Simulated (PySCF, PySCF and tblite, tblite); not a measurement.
# C6H9BO: a scan of ring puckering

Aim: follow energy and NMR parameters of C6H9BO (`B[C@@H](C#C)[C@H]1CCO1`) along ring puckering.

Programs: PySCF 2.14.0 with density-fitted response routines of our own, and tblite 0.8.0. All values are computed, except where a source is named. Atoms count from 0 throughout.

### 1 The molecule as given

17 atoms, charge 0, multiplicity 1; geometry from: force field or distance geometry start.

Bonds of the start (Å): B0–C1 1.60, B0–H8 1.18, B0–H9 1.19, C1–C2 1.48, C1–C4 1.55, C1–H10 1.10, C2–C3 1.19, C3–H11 1.06, C4–C5 1.52, C4–H12 1.12, C4–O7 1.40, C5–C6 1.50, C5–H13 1.11, C5–H14 1.12, C6–H15 1.12, C6–H16 1.11, C6–O7 1.41.

### 2 GFN2-xTB relaxation, start minimum

Job settings and geometry (Å):

```
{"job": {"xc": "GFN2-xTB", "basis": "xTB", "kind": "relax"}, "charge": 0, "multiplicity": 1}
B      1.624400     1.319100     0.596200
C      0.873300     0.191600    -0.262900
C      1.798600    -0.955300    -0.428700
C      2.534400    -1.880200    -0.589500
C     -0.411900    -0.280000     0.459000
C     -1.554000     0.721600     0.408900
C     -2.224300    -0.338500    -0.418400
O     -1.112900    -1.204200    -0.331100
H      2.719400     1.160900     1.006700
H      1.060200     2.342100     0.822300
H      0.634200     0.597700    -1.258300
H      3.185700    -2.712300    -0.709800
H     -0.236500    -0.680900     1.485100
H     -2.025900     0.871500     1.399500
H     -1.343300     1.656700    -0.166300
H     -3.119100    -0.778100     0.098600
H     -2.409400    -0.019700    -1.460800
```

Run with:

```sh
OMP_NUM_THREADS=1 python ens_run.py task.json out
```

The driver reads the study from task.json and runs its stages one after another.

The log of the run:

```text
step      E/eV     max force
  0    -615.25114    1.791
  1    -615.34265    2.940
  2    -615.37251    2.678
  3    -615.44203    0.477
  4    -615.46405    0.323
  5    -615.48143    0.297
  6    -615.48870    0.195
  7    -615.49427    0.150
  8    -615.49664    0.124
  9    -615.49789    0.082
 10    -615.49859    0.070
 11    -615.49913    0.065
 12    -615.49958    0.057
 13    -615.50002    0.060
 14    -615.50054    0.075
 15    -615.50123    0.078
 16    -615.50211    0.102
 17    -615.50308    0.106
 18    -615.50401    0.074
 19    -615.50487    0.069
 20    -615.50577    0.078
 21    -615.50677    0.084
 22    -615.50778    0.087
 23    -615.50877    0.073
 24    -615.50972    0.076
 25    -615.51053    0.067
 26    -615.51108    0.051
 27    -615.51147    0.046
 28    -615.51189    0.050
 29    -615.51251    0.074
 30    -615.51329    0.074
 31    -615.51404    0.071
 32    -615.51466    0.063
 33    -615.51538    0.070
 34    -615.51632    0.093
 35    -615.51743    0.088
 36    -615.51855    0.071
 37    -615.51972    0.103
 38    -615.52118    0.142
 39    -615.52221    0.152
 40    -615.52481    0.109
 41    -615.52700    0.082
 42    -615.52848    0.087
 43    -615.52936    0.085
 44    -615.53104    0.083
 45    -615.53251    0.095
 46    -615.53339    0.121
 47    -615.53413    0.060
 48    -615.53457    0.055
 49    -615.53500    0.046
 50    -615.53526    0.039
 51    -615.53568    0.051
 52    -615.53599    0.044
 53    -615.53629    0.052
 54    -615.53664    0.052
 55    -615.53709    0.059
 56    -615.53755    0.065
 57    -615.53784    0.051
 58    -615.53803    0.039
 59    -615.53816    0.031
 60    -615.53831    0.027
 61    -615.53840    0.025
 62    -615.53856    0.029
 63    -615.53872    0.035
 64    -615.53886    0.069
 65    -615.53896    0.083
 66    -615.53911    0.029
 67    -615.53936    0.078
 68    -615.53957    0.077
 69    -615.53989    0.058
 70    -615.54023    0.032
 71    -615.54047    0.036
 72    -615.54070    0.032
 73    -615.54087    0.026
 74    -615.54098    0.022
 75    -615.54104    0.036
 76    -615.54113    0.022
 77    -615.54119    0.022
 78    -615.54126    0.017
 79    -615.54129    0.015
 80    -615.54137    0.015
 81    -615.54144    0.018
 82    -615.54150    0.019
 83    -615.54155    0.018
 84    -615.54160    0.017
 85    -615.54166    0.016
 86    -615.54172    0.021
 87    -615.54178    0.023
 88    -615.54184    0.022
 89    -615.54191    0.019
 90    -615.54197    0.018
 91    -615.54202    0.022
 92    -615.54207    0.020
 93    -615.54212    0.032
 94    -615.54219    0.021
 95    -615.54227    0.024
 96    -615.54234    0.025
 97    -615.54239    0.026
 98    -615.54247    0.027
 99    -615.54258    0.035
100    -615.54273    0.058
101    -615.54296    0.069
102    -615.54329    0.063
103    -615.53505    0.572
104    -615.54378    0.059
105    -615.54413    0.056
106    -615.54165    0.449
107    -615.54530    0.030
108    -615.54612    0.029
109    -615.53916    0.522
110    -615.54685    0.038
111    -615.54742    0.045
112    -615.53973    0.519
113    -615.54812    0.051
114    -615.54865    0.055
115    -615.54159    0.523
116    -615.54949    0.057
117    -615.55008    0.072
118    -615.54432    0.513
119    -615.55126    0.080
120    -615.55199    0.093
121    -615.55027    0.423
122    -615.55380    0.096
123    -615.55461    0.108
124    -615.55578    0.243
125    -615.55705    0.103
126    -615.55774    0.062
127    -615.55878    0.063
128    -615.55889    0.281
129    -615.55955    0.053
130    -615.56000    0.105
131    -615.56075    0.108
132    -615.56147    0.071
133    -615.56181    0.059
134    -615.56255    0.086
135    -615.56323    0.091
136    -615.56403    0.053
137    -615.56493    0.069
138    -615.56552    0.075
139    -615.56663    0.071
140    -615.56744    0.056
141    -615.56801    0.037
142    -615.56832    0.040
143    -615.56859    0.050
144    -615.56885    0.040
145    -615.56904    0.030
146    -615.56918    0.025
147    -615.56929    0.021
148    -615.56940    0.021
149    -615.56950    0.027
150    -615.56960    0.034
151    -615.56971    0.041
152    -615.56984    0.040
153    -615.56999    0.029
154    -615.57017    0.041
155    -615.57043    0.048
156    -615.57080    0.043
157    -615.57124    0.052
158    -615.57165    0.049
159    -615.57198    0.050
160    -615.57226    0.048
161    -615.57250    0.032
162    -615.57271    0.034
163    -615.57288    0.035
164    -615.57302    0.025
165    -615.57311    0.019
166    -615.57317    0.021
167    -615.57322    0.018
168    -615.57328    0.018
169    -615.57332    0.013
170    -615.57334    0.008
171    -615.57335    0.006
172    -615.57335    0.006
173    -615.57336    0.005
174    -615.57336    0.005
175    -615.57337    0.003
176    -615.57337    0.003
177    -615.57337    0.003
178    -615.57337    0.005
179    -615.57337    0.005
180    -615.57338    0.005
181    -615.57338    0.006
182    -615.57338    0.006
183    -615.57339    0.008
184    -615.57340    0.010
185    -615.57341    0.010
186    -615.57343    0.010
187    -615.57345    0.010
188    -615.57347    0.017
189    -615.57349    0.022
190    -615.57351    0.018
191    -615.57353    0.016
192    -615.57354    0.024
193    -615.57355    0.012
194    -615.57355    0.008
195    -615.57356    0.005
196    -615.57356    0.005
197    -615.57356    0.002
```

Relaxing gained 0.322 eV and moved the atoms by 0.57 Å on average (rms).

### 3 Relaxed scan, ring puckering

Job settings and geometry (Å):

```
{"job": {"xc": "GFN2-xTB", "basis": "xTB", "coordinate": [["t", [4, 5, 6, 7], 1]], "kind": "drive"}, "charge": 0, "multiplicity": 1}
B      1.769289     1.114873     0.485586
C      0.794588     0.182807    -0.318135
C      1.836497    -0.835453    -0.267705
C      2.701209    -1.665073    -0.182361
C     -0.493195    -0.290419     0.342259
C     -1.622157     0.750032     0.394368
C     -2.393677    -0.245579    -0.474408
O     -1.290575    -1.150587    -0.491267
H      2.545342     1.769767    -0.091803
H      1.743521     1.105553     1.654127
H      0.592528     0.434151    -1.360834
H      3.435549    -2.414260    -0.145058
H     -0.273953    -0.775837     1.300374
H     -2.041178     0.935104     1.379432
H     -1.383075     1.694626    -0.088028
H     -3.273821    -0.695626    -0.005959
H     -2.653890     0.097951    -1.480100
```

The log of the run:

```text
point  coordinate     E/eV
  0     -0.100     -615.57331
  1      7.600     -615.56069
  2     14.800     -615.51920
  3     21.500     -615.43022
  4     27.600     -615.27442
  5     33.300     -615.03777
```

The highest point is number 5, 12.3 kcal/mol above the first.

### 4 Relaxed scan, ring puckering

job is that of step 3.

The log of the run:

```text
point  coordinate     E/eV
  0     -7.700     -615.56543
  1    -15.100     -615.53130
  2    -22.000     -615.45618
  3    -28.300     -615.32312
  4    -34.000     -615.11531
```

The highest point is number 4, 10.4 kcal/mol above the first.

### 5 Shieldings, coordinate held at -34: CAM-B3LYP/pcSseg-1 in dimethylsulfoxide

Job settings and geometry (Å):

```
{"job": {"kind": "nmr", "xc": "CAM-B3LYP", "basis": "pcSseg-1", "solvent": "dimethylsulfoxide", "every": 1, "pop": false}, "charge": 0, "multiplicity": 1}
B      1.788828     1.041115     0.704444
C      0.891879     0.282368    -0.338846
C      1.853780    -0.811604    -0.272182
C      2.646413    -1.707959    -0.165234
C     -0.495269    -0.159493     0.077389
C     -1.619398     0.876005     0.138413
C     -2.430767    -0.354999    -0.259995
O     -1.299638    -0.786707    -1.008412
H      2.677502     1.697764     0.327541
H      1.592790     0.895647     1.847272
H      0.857811     0.667766    -1.358609
H      3.322685    -2.509612    -0.118469
H     -0.472122    -0.819619     0.947736
H     -1.823670     1.380124     1.083249
H     -1.548749     1.581611    -0.680778
H     -2.652213    -1.024951     0.576176
H     -3.316093    -0.224384    -0.887427
```

The log of the run:

```text
coarse grid: 14272 points
cycle   1  E = -333.6014659715  dE =  1.398e+00  |g| = 6.677e-01  |ddm| = 3.791e+00
cycle   2  E = -333.5648134425  dE =  3.665e-02  |g| = 8.511e-01  |ddm| = 1.072e+00
cycle   3  E = -333.6893586704  dE = -1.245e-01  |g| = 6.800e-02  |ddm| = 5.974e-01
cycle   4  E = -333.6902233072  dE = -8.646e-04  |g| = 2.750e-02  |ddm| = 7.636e-02
cycle   5  E = -333.6903852207  dE = -1.619e-04  |g| = 1.119e-02  |ddm| = 3.088e-02
cycle   6  E = -333.6904116930  dE = -2.647e-05  |g| = 3.715e-03  |ddm| = 9.824e-03
cycle   7  E = -333.6904150480  dE = -3.355e-06  |g| = 5.326e-04  |ddm| = 2.825e-03
final grid: 138016 points
cycle   8  E = -333.7687193448  dE = -3.767e-05  |g| = 4.550e-03  |ddm| = 2.910e-02
cycle   9  E = -333.7687191336  dE =  2.112e-07  |g| = 5.021e-03  |ddm| = 6.943e-03
cycle  10  E = -333.7687238602  dE = -4.727e-06  |g| = 7.250e-04  |ddm| = 3.136e-03
cycle  11  E = -333.7687239518  dE = -9.152e-08  |g| = 1.634e-04  |ddm| = 6.077e-04
cycle  12  E = -333.7687239573  dE = -5.543e-09  |g| = 5.052e-05  |ddm| = 2.080e-04
cycle  13  E = -333.7687239579  dE = -6.015e-10  |g| = 1.838e-05  |ddm| = 5.346e-05
converged SCF energy = -333.7687239579

GIAO shielding tensors (ppm)
atom      isotropic    diamagn.    paramagn.     s11        s22        s33       span
  0 B       46.199     191.612    -145.413     -5.172     11.171    132.598    137.771
  1 C      143.563     245.273    -101.710    119.242    140.768    170.678     51.436
  2 C      109.183     264.552    -155.369     -7.544     38.451    296.641    304.184
  3 C       87.065     256.735    -169.670     -7.390     28.505    240.079    247.469
  4 C       87.207     245.713    -158.506     44.441     94.070    123.111     78.671
  5 C      143.964     247.922    -103.958    116.118    151.814    163.961     47.842
  6 C      113.434     249.682    -136.248     82.918    103.030    154.354     71.436
  7 O      235.307     402.498    -167.190    150.375    250.983    304.565    154.189
  8 H       26.161      28.865      -2.704     22.857     26.639     28.989      6.132
  9 H       26.305      29.908      -3.604     21.803     28.105     29.006      7.202
 10 H       28.241      28.306      -0.065     23.409     29.007     32.307      8.898
 11 H       29.166      33.345      -4.180     23.873     24.233     39.391     15.518
 12 H       27.006      32.208      -5.203     24.435     27.813     28.768      4.333
 13 H       29.654      29.468       0.186     25.945     26.440     36.578     10.633
 14 H       29.171      30.512      -1.342     27.241     28.175     32.096      4.856
 15 H       27.281      29.649      -2.368     24.669     25.202     31.970      7.301
 16 H       27.635      28.490      -0.855     24.124     24.904     33.877      9.754
```

It took 35 s on 1 thread of Intel Xeon Platinum 8488C, shared host; peak memory 0.96 GiB.

This run: HOMO -8.81 eV, LUMO -0.26 eV; dipole 1.86 D.

The fields below are evaluated on a grid from the run's orbitals.

Frontier orbitals at CAM-B3LYP/pcSseg-1, with the share of their density that lies nearest to each atom:

```
orbital  energy (eV)                                   lies on
   HOMO        -8.81                          O7 62 %; H15 6 %
   LUMO        -0.26  B0 41 %; C3 16 %; H8, H9 about 12 % each
```

ELF in a plane through or near 7 of the atoms.

Ten even steps from '0' (0.00) to '9' (1.00):
```
0000000000000000000000000000
0000000000000000000000000000
0000000000000000000000000000
0000002787300000000000000000
0000018999700000000000000000
0000059999810000010000000000
0000049999534100243100000000
0000002785298302566410000000
0000000012687535624410000000
0000011234622877837731100000
0000146772586843336589970000
0000246883373448762299990000
0000256257650027786599980000
0000899448730027862136620000
0001999866520026741001000000
0000798523200001210000000000
0000132000000000000000000000
0000000000000000000000000000
0000000000000000000000000000
0000000000000000000000000000
```
The map spans 12.4 Å across and 9.4 Å up, centred on the molecule. Atoms in the plane (x, y in Å): C1 (-0.8, 0.3), C2 (-1.9, -0.7), C3 (-2.8, -1.4), C5 (1.7, 0.7), C6 (2.4, -0.7), H8 (-2.5, 2.0), H16 (3.3, -0.8).

log10 of the density (e/Å³) in the same plane.

Values, 10 rows by 14 columns:
```
-4.0 -4.0 -4.0 -4.0 -4.0 -4.0 -4.0 -4.0 -4.0 -4.0 -4.0 -4.0 -4.0 -4.0
-4.0 -4.0 -3.8 -3.0 -2.5 -2.6 -3.4 -4.0 -3.9 -3.8 -4.0 -4.0 -4.0 -4.0
-4.0 -4.0 -3.1 -1.8 -1.0 -1.2 -2.3 -2.9 -2.5 -2.3 -2.9 -3.9 -4.0 -4.0
-4.0 -4.0 -2.7 -1.2  0.1 -0.2 -1.0 -1.7 -1.0 -0.7 -1.8 -3.0 -4.0 -4.0
-4.0 -4.0 -2.7 -1.8 -0.9 -0.1  0.1 -0.5  0.0  0.2 -1.1 -2.2 -3.6 -4.0
-4.0 -3.6 -2.0 -1.0 -0.1  0.3  0.0  0.2  0.0  0.2 -0.1 -1.0 -2.7 -4.0
-4.0 -3.1 -1.4 -0.2  0.4  0.1 -1.0 -0.6  0.5  0.1  0.0 -0.9 -2.7 -4.0
-4.0 -3.2 -1.2 -0.2 -0.4 -1.1 -2.0 -1.5 -0.8 -1.3 -1.8 -2.2 -3.5 -4.0
-4.0 -3.8 -2.4 -1.9 -2.0 -2.4 -3.3 -3.5 -2.9 -3.2 -3.4 -3.9 -4.0 -4.0
-4.0 -4.0 -4.0 -3.8 -3.8 -4.0 -4.0 -4.0 -4.0 -4.0 -4.0 -4.0 -4.0 -4.0
```
The map spans 12.4 Å across and 9.4 Å up, centred on the molecule. Atoms in the plane (x, y in Å): C1 (-0.8, 0.3), C2 (-1.9, -0.7), C3 (-2.8, -1.4), C5 (1.7, 0.7), C6 (2.4, -0.7), H8 (-2.5, 2.0), H16 (3.3, -0.8).

On the surface of density 0.002 e/bohr³ the electrostatic potential runs from -2.04 V near O7 to 1.61 V near H11.

### 6 Shieldings, coordinate held at -7.7: CAM-B3LYP/pcSseg-1 in dimethylsulfoxide

Job settings and geometry (Å):

```
{"job": {"kind": "nmr", "xc": "CAM-B3LYP", "basis": "pcSseg-1", "solvent": "dimethylsulfoxide", "every": 1, "pop": false}, "charge": 0, "multiplicity": 1}
B      1.771155     1.112896     0.529061
C      0.828100     0.196833    -0.329768
C      1.856260    -0.834397    -0.262171
C      2.708736    -1.674823    -0.163441
C     -0.487712    -0.276853     0.269383
C     -1.609668     0.769581     0.346883
C     -2.426217    -0.259560    -0.437262
O     -1.277651    -1.085551    -0.622971
H      2.571498     1.775705    -0.004409
H      1.698563     1.081523     1.695085
H      0.667690     0.469770    -1.374349
H      3.432900    -2.433267    -0.116743
H     -0.310947    -0.806880     1.213390
H     -1.970975     1.018329     1.341035
H     -1.391322     1.679714    -0.206760
H     -3.195668    -0.772736     0.148462
H     -2.852325     0.070284    -1.388356
```

The log of the run:

```text
coarse grid: 14272 points
cycle   1  E = -333.6213852504  dE =  1.363e+00  |g| = 6.559e-01  |ddm| = 3.783e+00
cycle   2  E = -333.5976137253  dE =  2.377e-02  |g| = 7.980e-01  |ddm| = 1.012e+00
cycle   3  E = -333.7049789235  dE = -1.074e-01  |g| = 6.776e-02  |ddm| = 5.375e-01
cycle   4  E = -333.7058163616  dE = -8.374e-04  |g| = 2.737e-02  |ddm| = 7.452e-02
cycle   5  E = -333.7059749975  dE = -1.586e-04  |g| = 1.145e-02  |ddm| = 3.021e-02
cycle   6  E = -333.7060029543  dE = -2.796e-05  |g| = 3.621e-03  |ddm| = 9.999e-03
cycle   7  E = -333.7060061388  dE = -3.185e-06  |g| = 4.787e-04  |ddm| = 2.722e-03
final grid: 138016 points
cycle   8  E = -333.7836556556  dE = -3.619e-05  |g| = 4.656e-03  |ddm| = 2.572e-02
cycle   9  E = -333.7836554725  dE =  1.831e-07  |g| = 5.090e-03  |ddm| = 6.973e-03
cycle  10  E = -333.7836602665  dE = -4.794e-06  |g| = 6.755e-04  |ddm| = 3.136e-03
cycle  11  E = -333.7836603464  dE = -7.996e-08  |g| = 1.542e-04  |ddm| = 5.530e-04
cycle  12  E = -333.7836603512  dE = -4.792e-09  |g| = 5.359e-05  |ddm| = 2.065e-04
cycle  13  E = -333.7836603519  dE = -6.556e-10  |g| = 1.864e-05  |ddm| = 5.271e-05
converged SCF energy = -333.7836603519

GIAO shielding tensors (ppm)
atom      isotropic    diamagn.    paramagn.     s11        s22        s33       span
  0 B       44.725     191.888    -147.163     -6.294      7.712    132.757    139.050
  1 C      139.878     246.537    -106.659    114.515    138.799    166.320     51.805
  2 C      108.568     263.826    -155.258     -8.060     37.516    296.247    304.307
  3 C       87.807     256.917    -169.110     -6.329     29.258    240.491    246.820
  4 C       94.027     243.817    -149.791     62.353     83.831    135.896     73.543
  5 C      153.201     249.083     -95.882    131.613    145.803    182.186     50.573
  6 C      114.235     246.352    -132.117     84.246     90.230    168.229     83.983
  7 O      287.819     401.232    -113.413    231.793    269.794    361.869    130.076
  8 H       26.061      28.985      -2.925     22.566     26.710     28.907      6.341
  9 H       26.283      30.053      -3.770     21.766     28.157     28.926      7.160
 10 H       28.053      28.872      -0.819     23.731     28.471     31.955      8.224
 11 H       29.222      33.408      -4.186     23.923     24.294     39.450     15.527
 12 H       26.510      31.386      -4.876     23.771     27.201     28.557      4.786
 13 H       28.925      29.515      -0.590     25.805     26.957     34.014      8.209
 14 H       29.222      30.359      -1.137     26.892     28.172     32.600      5.708
 15 H       26.781      28.208      -1.426     23.845     24.951     31.548      7.703
 16 H       27.031      28.325      -1.294     24.249     24.550     32.294      8.046
```

It took 28 s on 1 thread of Intel Xeon Platinum 8488C, shared host; peak memory 0.94 GiB.

In short: HOMO -8.66 eV, LUMO -0.26 eV; dipole 1.94 D.

### 7 Shieldings, coordinate held at 21.5: CAM-B3LYP/pcSseg-1 in dimethylsulfoxide

Job settings and geometry (Å):

```
{"job": {"kind": "nmr", "xc": "CAM-B3LYP", "basis": "pcSseg-1", "solvent": "dimethylsulfoxide", "every": 1, "pop": false}, "charge": 0, "multiplicity": 1}
B      1.739854     1.122289     0.327817
C      0.683542     0.143079    -0.297226
C      1.746583    -0.854383    -0.280788
C      2.637400    -1.659434    -0.229962
C     -0.512972    -0.287500     0.538626
C     -1.681148     0.709297     0.545512
C     -2.208966    -0.185842    -0.575433
O     -1.383523    -1.252937    -0.106233
H      2.439993     1.735297    -0.378422
H      1.846582     1.193843     1.489481
H      0.379367     0.320823    -1.328823
H      3.390716    -2.390426    -0.217043
H     -0.179284    -0.660088     1.512211
H     -2.279790     0.640521     1.448323
H     -1.454569     1.747755     0.311056
H     -3.267964    -0.452195    -0.562999
H     -1.925038     0.141004    -1.580514
```

The log of the run:

```text
coarse grid: 14272 points
cycle   1  E = -333.6164290706  dE =  1.388e+00  |g| = 6.554e-01  |ddm| = 3.803e+00
cycle   2  E = -333.5894129425  dE =  2.702e-02  |g| = 8.088e-01  |ddm| = 1.056e+00
cycle   3  E = -333.7001040958  dE = -1.107e-01  |g| = 6.895e-02  |ddm| = 5.788e-01
cycle   4  E = -333.7009684355  dE = -8.643e-04  |g| = 2.874e-02  |ddm| = 7.847e-02
cycle   5  E = -333.7011414386  dE = -1.730e-04  |g| = 1.232e-02  |ddm| = 3.116e-02
cycle   6  E = -333.7011741929  dE = -3.275e-05  |g| = 3.591e-03  |ddm| = 1.074e-02
cycle   7  E = -333.7011773407  dE = -3.148e-06  |g| = 4.815e-04  |ddm| = 2.772e-03
final grid: 138016 points
cycle   8  E = -333.7791758972  dE = -3.742e-05  |g| = 4.797e-03  |ddm| = 2.949e-02
cycle   9  E = -333.7791753993  dE =  4.979e-07  |g| = 5.388e-03  |ddm| = 7.392e-03
cycle  10  E = -333.7791808127  dE = -5.413e-06  |g| = 6.899e-04  |ddm| = 3.458e-03
cycle  11  E = -333.7791808960  dE = -8.339e-08  |g| = 1.743e-04  |ddm| = 5.873e-04
cycle  12  E = -333.7791809020  dE = -5.969e-09  |g| = 6.197e-05  |ddm| = 2.180e-04
cycle  13  E = -333.7791809029  dE = -8.773e-10  |g| = 2.016e-05  |ddm| = 5.880e-05
converged SCF energy = -333.7791809029

GIAO shielding tensors (ppm)
atom      isotropic    diamagn.    paramagn.     s11        s22        s33       span
  0 B       48.484     192.025    -143.541     -0.727     14.341    131.837    132.564
  1 C      146.230     246.517    -100.287    115.864    147.870    174.956     59.092
  2 C      108.752     263.570    -154.818     -7.915     39.340    294.833    302.748
  3 C       86.371     256.802    -170.432    -11.921     27.611    243.423    255.344
  4 C       91.711     243.477    -151.766     66.524     74.651    133.957     67.433
  5 C      149.858     250.121    -100.263    123.406    156.203    169.966     46.560
  6 C      111.831     247.814    -135.982     78.061     90.887    166.546     88.486
  7 O      278.798     401.611    -122.812    205.597    290.578    340.221    134.623
  8 H       26.238      29.064      -2.826     22.955     26.636     29.122      6.167
  9 H       26.476      30.067      -3.590     22.336     27.969     29.125      6.789
 10 H       27.484      28.689      -1.205     22.376     28.381     31.695      9.320
 11 H       29.209      33.354      -4.145     23.774     24.219     39.632     15.858
 12 H       27.060      31.128      -4.067     23.230     28.107     29.844      6.614
 13 H       28.288      29.804      -1.516     25.859     26.537     32.467      6.608
 14 H       29.933      30.018      -0.084     25.909     28.479     35.413      9.504
 15 H       27.214      27.995      -0.781     24.441     24.584     32.618      8.177
 16 H       26.596      29.765      -3.168     24.082     24.508     31.200      7.118
```

Wall time 29 s (1 thread of Intel Xeon Platinum 8488C, shared host); peak memory 0.94 GiB.

Key values: HOMO -8.72 eV, LUMO -0.22 eV; dipole 1.76 D.

(Continued in part 2 of 4.)
